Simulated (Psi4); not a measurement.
# BNH3F3 (SMILES [NH3+][B-](F)(F)F): B3LYP/cc-pVDZ, part 2 of 2

Psi4 1.11. Earlier steps stand in the parts before.

### 3 The triplet, same level

Contents of run.py:

```python
import numpy as np
from ase.calculators.psi4 import Psi4
from ase import Atoms

a = Atoms(['N', 'B', 'F', 'F', 'F', 'H', 'H', 'H'], positions=[
    [-0.501800, -0.052400, 0.645700],
    [0.531500, 0.038700, -0.668100],
    [1.521100, -0.860400, -0.378100],
    [-0.251400, -0.312100, -1.733900],
    [0.943600, 1.343300, -0.679400],
    [-1.280300, 0.587300, 0.522000],
    [-0.006300, 0.194600, 1.496700],
    [-0.864300, -0.996100, 0.739300],
])
calc = Psi4(atoms=a, method='b3lyp', basis='cc-pVDZ', memory='1600MB', num_threads=1, charge=0, multiplicity=3, label='calc', reference='uks')
calc.psi4.set_options({'puream': True, 'e_convergence': 1e-09, 'd_convergence': 1e-08, 'scf_type': 'pk', 'dft_radial_points': 99, 'dft_spherical_points': 590, 'maxiter': 200})
a.calc = calc

print(f'energy: {a.get_potential_energy():.6f} eV')
```

Launch:

```sh
$ python run.py
```

calc.dat:

```text
=> Loading Basis Set <=

    Name: CC-PVDZ
    Role: ORBITAL
    Keyword: BASIS

         ---------------------------------------------------------
                                   SCF
                              UKS Reference
                        1 Threads,   1525 MiB Core
         ---------------------------------------------------------

  ==> Geometry <==

    Molecular point group: c1
    Full point group: C1

    Geometry (in Angstrom), charge = 0, multiplicity = 3:

       Center              X                  Y                   Z               Mass
    ------------   -----------------  -----------------  -----------------  -----------------
         N           -0.956999974267    -0.084404188252     1.216857068020    14.003074004430
         B            0.076300025733     0.006695811748    -0.096942931980    11.009305360000
         F            1.065900025733    -0.892404188252     0.193057068020    18.998403162730
         F           -0.706599974267    -0.344104188252    -1.162742931980    18.998403162730
         F            0.488400025733     1.311295811748    -0.108242931980    18.998403162730
         H           -1.735499974267     0.555295811748     1.093157068020     1.007825032230
         H           -0.461499974267     0.162595811748     2.067857068020     1.007825032230
         H           -1.319499974267    -1.028104188252     1.310457068020     1.007825032230

  Running in c1 symmetry.

  Rotational constants: A =      0.16356  B =      0.15579  C =      0.15578 [cm^-1]
  Rotational constants: A =   4903.26413  B =   4670.40935  C =   4670.28526 [MHz]
  Nuclear repulsion =  191.439123084637203

  Charge       = 0
  Multiplicity = 3
  Electrons    = 42
  Nalpha       = 22
  Nbeta        = 20

  ==> Algorithm <==

  SCF Algorithm Type is PK.
  DIIS enabled.
  MOM disabled.
  Fractional occupation disabled.
  Guess Type is SAD.
  Energy threshold   = 1.00e-09
  Density threshold  = 1.00e-08
  Integral threshold = 1.00e-12

  ==> Primary Basis <==

  Basis Set: CC-PVDZ
    Blend: CC-PVDZ
    Number of shells: 39
    Number of basis functions: 85
    Number of Cartesian functions: 90
    Spherical Harmonics?: true
    Max angular momentum: 2

  ==> DFT Potential <==

   => LibXC <=

    Version 7.1.2

   => Composite Functional: B3LYP <=

    B3LYP Hyb-GGA Exchange-Correlation Functional

    Deriv               =              1
    GGA                 =           TRUE
    Meta                =          FALSE

    Exchange Hybrid     =           TRUE
    MP2 Hybrid          =          FALSE

   => Exchange Functionals <=

    0.0800   Slater exchange
    0.7200         Becke 88

   => Exact (HF) Exchange <=

    0.2000               HF

   => Correlation Functionals <=

    0.1900   Vosko, Wilk & Nusair (VWN5_RPA)
    0.8100   Lee, Yang & Parr

   => LibXC Density Thresholds  <==

    XC_HYB_GGA_XC_B3LYP:  1.00E-15

   => Molecular Quadrature <=

    Radial Scheme          =       TREUTLER
    Pruning Scheme         =           NONE
    Nuclear Scheme         =       TREUTLER

    Blocking Scheme        =         OCTREE
    BS radius alpha        =              1
    Pruning alpha          =              1
    Radial Points          =             99
    Spherical Points       =            590
    Total Points           =         443954
    Total Blocks           =           3204
    Max Points             =            256
    Max Functions          =             85
    Weights Tolerance      =       1.00E-15

  ==> Integral Setup <==

  Using in-core PK algorithm.
   Calculation information:
      Number of atoms:                   8
      Number of AO shells:              39
      Number of primitives:            125
      Number of atomic orbitals:        90
      Number of basis functions:        85

      Integral cutoff                 1.00e-12
      Number of threads:                 1

  Performing in-core PK
  Using 13362680 doubles for integral storage.
  We computed 300349 shell quartets total.
  Whereas there are 304590 unique shell quartets.

  ==> DiskJK: Disk-Based J/K Matrices <==

    J tasked:                  Yes
    K tasked:                  Yes
    wK tasked:                  No
    Memory [MiB]:              398
    Schwarz Cutoff:          1E-12

  Cached 50.0% of DFT collocation blocks in 0.429 [GiB].

  Minimum eigenvalue in the overlap matrix is 2.0117763724E-02.
  Reciprocal condition number of the overlap matrix is 3.8832829656E-03.
    Using symmetric orthogonalization.

  ==> Pre-Iterations <==

  SCF Guess: Superposition of Atomic Densities via on-the-fly atomic UHF (no occupation information).

   -------------------------
    Irrep   Nso     Nmo
   -------------------------
     A         85      85
   -------------------------
    Total      85      85
   -------------------------

  ==> Iterations <==

                        Total Energy        Delta E     RMS |[F,P]|

   @UKS iter SAD:  -380.49290150520488   -3.80493e+02   0.00000e+00
   @UKS iter   1:  -380.58660517978012   -9.37037e-02   8.41983e-03 ADIIS/DIIS
   @UKS iter   2:  -380.12675815248889    4.59847e-01   1.32910e-02 ADIIS/DIIS
   @UKS iter   3:  -380.74821731228388   -6.21459e-01   4.45403e-03 ADIIS/DIIS
   @UKS iter   4:  -380.77389296067679   -2.56756e-02   4.26451e-03 ADIIS/DIIS
   @UKS iter   5:  -380.81993105702333   -4.60381e-02   2.00963e-03 ADIIS/DIIS
   @UKS iter   6:  -380.83538867490569   -1.54576e-02   2.72403e-04 ADIIS/DIIS
   @UKS iter   7:  -380.83566420181114   -2.75527e-04   1.21792e-04 ADIIS/DIIS
   @UKS iter   8:  -380.83571014741398   -4.59456e-05   2.25315e-05 DIIS
   @UKS iter   9:  -380.83571106624169   -9.18828e-07   2.16257e-05 DIIS
   @UKS iter  10:  -380.83571216630065   -1.10006e-06   6.96274e-06 DIIS
   @UKS iter  11:  -380.83571229229148   -1.25991e-07   2.15257e-06 DIIS
   @UKS iter  12:  -380.83571230921086   -1.69194e-08   2.01905e-07 DIIS
   @UKS iter  13:  -380.83571230942869   -2.17824e-10   1.18231e-07 DIIS
   @UKS iter  14:  -380.83571230947621   -4.75211e-11   5.29283e-08 DIIS
   @UKS iter  15:  -380.83571230950872   -3.25144e-11   1.83843e-08 DIIS
   @UKS iter  16:  -380.83571230953419   -2.54659e-11   1.24309e-08 DIIS
   @UKS iter  17:  -380.83571230955431   -2.01226e-11   6.73296e-09 DIIS
  Energy and wave function converged.

  ==> Post-Iterations <==

   Electrons on quadrature grid:
      Nalpha   =   22.0000010527 ; deviation = 1.053e-06
      Nbeta    =   19.9999999490 ; deviation = -5.099e-08
      Ntotal   =   42.0000010018 ; deviation = 1.002e-06

   @Spin Contamination Metric:   4.597792941E-03
   @S^2 Expected:                2.000000000E+00
   @S^2 Observed:                2.004597793E+00
   @S   Expected:                1.000000000E+00
   @S   Observed:                1.000000000E+00

    Orbital Energies [Eh]
    ---------------------

    Alpha Occupied:

       1A    -24.754858     2A    -24.754839     3A    -24.754825
       4A    -14.478754     5A     -6.943014     6A     -1.286129
       7A     -1.244492     8A     -1.244486     9A     -1.023215
      10A     -0.648555    11A     -0.612121    12A     -0.612108
      13A     -0.586160    14A     -0.564391    15A     -0.564385
      16A     -0.487773    17A     -0.487771    18A     -0.464189
      19A     -0.462157    20A     -0.462154    21A     -0.437310
      22A     -0.058481

    Alpha Virtual:

      23A      0.052323    24A      0.052338    25A      0.128852
      26A      0.167438    27A      0.167450    28A      0.174424
      29A      0.260761    30A      0.349376    31A      0.349411
      32A      0.413621    33A      0.470711    34A      0.470734
      35A      0.563017    36A      0.702557    37A      0.702567
      38A      0.752117    39A      0.752167    40A      0.760919
      41A      0.906657    42A      0.906666    43A      0.989808
      44A      1.156409    45A      1.156430    46A      1.201842
      47A      1.201853    48A      1.207826    49A      1.261271
      50A      1.293277    51A      1.293289    52A      1.343953
      53A      1.397244    54A      1.461972    55A      1.461989
      56A      1.465220    57A      1.756134    58A      1.756180
      59A      1.834622    60A      1.885510    61A      1.885587
      62A      2.100093    63A      2.151195    64A      2.151205
      65A      2.363131    66A      2.364571    67A      2.364607
      68A      2.605668    69A      2.819026    70A      2.819091
      71A      3.463800    72A      3.491305    73A      3.491309
      74A      3.495839    75A      3.503992    76A      3.503998
      77A      3.527923    78A      3.682633    79A      3.682684
      80A      3.701752    81A      3.894001    82A      3.894060
      83A      4.028235    84A      4.028512    85A      4.028534

    Beta Occupied:

       1A    -24.749078     2A    -24.749062     3A    -24.749051
       4A    -14.458997     5A     -6.943737     6A     -1.272575
       7A     -1.230014     8A     -1.230005     9A     -0.977462
      10A     -0.623925    11A     -0.594078    12A     -0.594063
      13A     -0.552770    14A     -0.552761    15A     -0.549879
      16A     -0.470277    17A     -0.470265    18A     -0.440412
      19A     -0.440405    20A     -0.431268

    Beta Virtual:

      21A     -0.344941    22A      0.023095    23A      0.087882
      24A      0.087887    25A      0.133752    26A      0.171967
      27A      0.171978    28A      0.203506    29A      0.272674
      30A      0.351477    31A      0.351513    32A      0.419914
      33A      0.486667    34A      0.486684    35A      0.591197
      36A      0.720247    37A      0.720254    38A      0.761550
      39A      0.761601    40A      0.796279    41A      0.908209
      42A      0.908219    43A      1.002727    44A      1.162398
      45A      1.162422    46A      1.216252    47A      1.218165
      48A      1.218180    49A      1.264645    50A      1.302176
      51A      1.302188    52A      1.359072    53A      1.411150
      54A      1.466227    55A      1.466246    56A      1.485858
      57A      1.772243    58A      1.772290    59A      1.858194
      60A      1.911224    61A      1.911293    62A      2.138053
      63A      2.159870    64A      2.159877    65A      2.376883
      66A      2.395440    67A      2.395468    68A      2.632625
      69A      2.842643    70A      2.842701    71A      3.471070
      72A      3.502312    73A      3.502313    74A      3.507835
      75A      3.518817    76A      3.518820    77A      3.546342
      78A      3.697823    79A      3.697873    80A      3.711282
      81A      3.901790    82A      3.901846    83A      4.037698
      84A      4.037717    85A      4.039831

    Final Occupation by Irrep:
              A
    DOCC [    20 ]
    SOCC [     2 ]
    NA   [    22 ]
    NB   [    20 ]

  @UKS Final Energy:  -380.83571230955431

   => Energetics <=

    Nuclear Repulsion Energy =            191.4391230846372025
    One-Electron Energy =                -906.3103943618091307
    Two-Electron Energy =                 369.1946320833764048
    DFT Exchange-Correlation Energy =     -35.1590731157588436
    Empirical Dispersion Energy =           0.0000000000000000
    VV10 Nonlocal Energy =                  0.0000000000000000
    Total Energy =                       -380.8357123095543102

  UHF NO Occupations:
  HONO-2 :   20  A 1.9985547
  HONO-1 :   21  A 1.0000000
  HONO-0 :   22  A 1.0000000
  LUNO+0 :   23  A 0.0014453
  LUNO+1 :   24  A 0.0002373
  LUNO+2 :   25  A 0.0002371
  LUNO+3 :   26  A 0.0002304

Computation Completed

Properties will be evaluated at   0.000000,   0.000000,   0.000000 [a0]

Properties computed using the SCF density matrix

 Multipole Moments:

 ------------------------------------------------------------------------------------
     Multipole            Electronic (a.u.)      Nuclear  (a.u.)        Total (a.u.)
 ------------------------------------------------------------------------------------

 L = 1.  Multiply by 2.5417464519 to convert [e a0] to [Debye]
 Dipole X            :          4.1297621           -4.1662771           -0.0365151
 Dipole Y            :          0.3645082           -0.3675062           -0.0029980
 Dipole Z            :         -5.2516191            5.2976523            0.0460331
 Magnitude           :                                                    0.0588336

 ------------------------------------------------------------------------------------

	total time  =         24 seconds =       0.40 minutes
```

On the terminal:

```text
energy: -10363.067580 eV
```

Wall time 26 s (1 thread of Intel Xeon 6975P-C (Granite Rapids), shared host); peak memory 0.82 GiB.

### 4 What came out

This closing draws on all 2 parts.

At B3LYP/cc-pVDZ:

| quantity | value |
| --- | --- |
| singlet: total energy | -381.16207 Eh |
| singlet: dipole moment | 6.21 D |
| singlet: HOMO energy | -9.31 eV |
| singlet: LUMO energy | 0.08 eV |
| singlet: HOMO–LUMO gap | 9.39 eV |
| triplet: total energy | -380.83571 Eh |
| triplet: dipole moment | 0.15 D |
| triplet: HOMO energy (highest over α and β) | -1.59 eV |
| triplet: ⟨S²⟩ | 2.005 |
| vertical energy of the triplet above the singlet | 8.881 eV |

What this shows: At this shape the triplet lies 8.88 eV (205 kcal/mol) above the singlet.
